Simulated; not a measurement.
# ZrTi3Si8: the cost of one run

Program: an electronic-structure code. Level of theory: DFT PBE, scalar-relativistic, plane waves, PAW. These are calculated values, not measurements.

1 further run of the same task is left out (set aside as unsound or not needed).

## (1) The system as given

The structure is orthorhombic, space group C222 (No. 21). Conventional cell: a = 4.886 Å, b = 8.685 Å, c = 8.398 Å, α = 90.00°, β = 90.00°, γ = 90.00°. Zr (site symmetry 222) has 10 Si at 2.61 to 2.88 Å as nearest neighbours. Ti (site symmetry 2) is surrounded by 10 Si at 2.59 to 2.91 Å. Ti (site symmetry 222) is surrounded by 10 Si at 2.59 to 2.78 Å. Around Si (site symmetry 2) lie 5 Si at 2.56 to 2.84 Å and 5 Ti at 2.59 to 2.80 Å. Si (site symmetry 2) has 5 Si at 2.57 to 2.91 Å and 2 Zr at 2.61 Å and 3 Ti at 2.78 to 2.91 Å as nearest neighbours. Around Si (site symmetry 2) lie 5 Si at 2.56 to 2.85 Å and 4 Ti at 2.61 to 2.78 Å and 1 Zr at 2.88 Å. Si (site symmetry 2) is surrounded by 5 Si at 2.57 to 2.85 Å and 3 Ti at 2.59 to 2.78 Å and 2 Zr at 2.82 Å.

As a file:

```cif
data_structure
_symmetry_space_group_name_H-M 'C222'
_symmetry_Int_Tables_number 21
_cell_length_a 4.8862
_cell_length_b 8.6853
_cell_length_c 8.3984
_cell_angle_alpha 90.000
_cell_angle_beta 90.000
_cell_angle_gamma 90.000
_cell_volume 356.41
loop_
_atom_site_label
_atom_site_type_symbol
_atom_site_symmetry_multiplicity
_atom_site_Wyckoff_symbol
_atom_site_fract_x
_atom_site_fract_y
_atom_site_fract_z
_atom_site_occupancy
Zr1 Zr 2 d 0.00000 0.00000 0.50000 1
Ti1 Ti 4 k 0.75000 0.25000 0.75206 1
Ti2 Ti 2 b 0.50000 0.00000 0.00000 1
Si1 Si 4 k 0.75000 0.25000 0.08606 1
Si2 Si 4 k 0.25000 0.25000 0.59456 1
Si3 Si 4 i 0.00000 0.00000 0.15691 1
Si4 Si 4 j 0.50000 0.00000 0.66856 1
```

The cell was relaxed beforehand at this level, from a generated guess; it needn't be the stable form of this composition. At a tolerance of 0.05 Å it has space group C222 (No. 21); it has 14.85 Å³/atom, an uncorrected energy of -0.54 eV/atom over the elements.

## (2) Electronic structure at the relaxed geometry

File input.yaml:

```yaml
crystal:
  lattice:
    - [2.4430822666, -4.3426627759, 0.0]
    - [2.4430822666, 4.3426627759, 0.0]
    - [0.0, 0.0, 8.398412154]
  atoms:
    - { symbol: Zr, position: [0.0, 0.0, 0.5] }
    - { symbol: Ti, position: [0.5, 0.0, 0.7520649915] }
    - { symbol: Ti, position: [0.0, 0.5, 0.2479350085] }
    - { symbol: Ti, position: [0.5, 0.5, 0.0] }
    - { symbol: Si, position: [0.5, 0.0, 0.0860565489] }
    - { symbol: Si, position: [0.0, 0.5, 0.5945578492] }
    - { symbol: Si, position: [0.5, 0.0, 0.4054421508] }
    - { symbol: Si, position: [0.0, 0.5, 0.9139434511] }
    - { symbol: Si, position: [0.0, 0.0, 0.1569136437] }
    - { symbol: Si, position: [0.5, 0.5, 0.6685643389] }
    - { symbol: Si, position: [0.0, 0.0, 0.8430863563] }
    - { symbol: Si, position: [0.5, 0.5, 0.3314356611] }
basis:
  ecutwfc: 420
kpoints:
  mp_grid: { grid: [10, 10, 6] }
  band_path:
    path:
      - [[0.0, 0.0, 0.0], [-0.5, 0.5, 0.0], [-0.32912322, 0.67087678, 0.0]]
      - [[0.32912322, 0.32912322, 0.0], [0.0, 0.0, 0.0], [0.0, 0.0, 0.5], [0.32912322, 0.32912322, 0.5]]
      - [[-0.32912322, 0.67087678, 0.5], [-0.5, 0.5, 0.5], [-0.5, 0.5, 0.0]]
      - [[0.0, 0.0, 0.0], [0.0, 0.5, 0.0], [0.0, 0.5, 0.5], [0.0, 0.0, 0.5], [-0.5, 0.5, 0.5]]
    npoints: 10
hamiltonian:
  xc: pbe
scf:
  occupations: { method: gaussian, width: 0.1 }
  n_extra_bands: 30
output:
  forces: true
  stress: true
  eigenvalues: true
  populations: true
  dos: { projected: true, de: 0.02, nscf_kmesh: { grid: [12, 12, 8] } }
  bader: false
  write_density: true
  write_potential: true
  elf: true
  volumetric_format: npy
```

The run is started by

```bash
> dft run input.yaml --threads 4 --pin off --max-ram 8192MiB --backend cpu --events-out ev --progress --plain --runs-dir out
```

Q: Estimate wall time and peak memory on 4 threads of AMD EPYC 7R43 (Zen 3), shared host.

About 3 min, with a peak of 2.1 GiB.
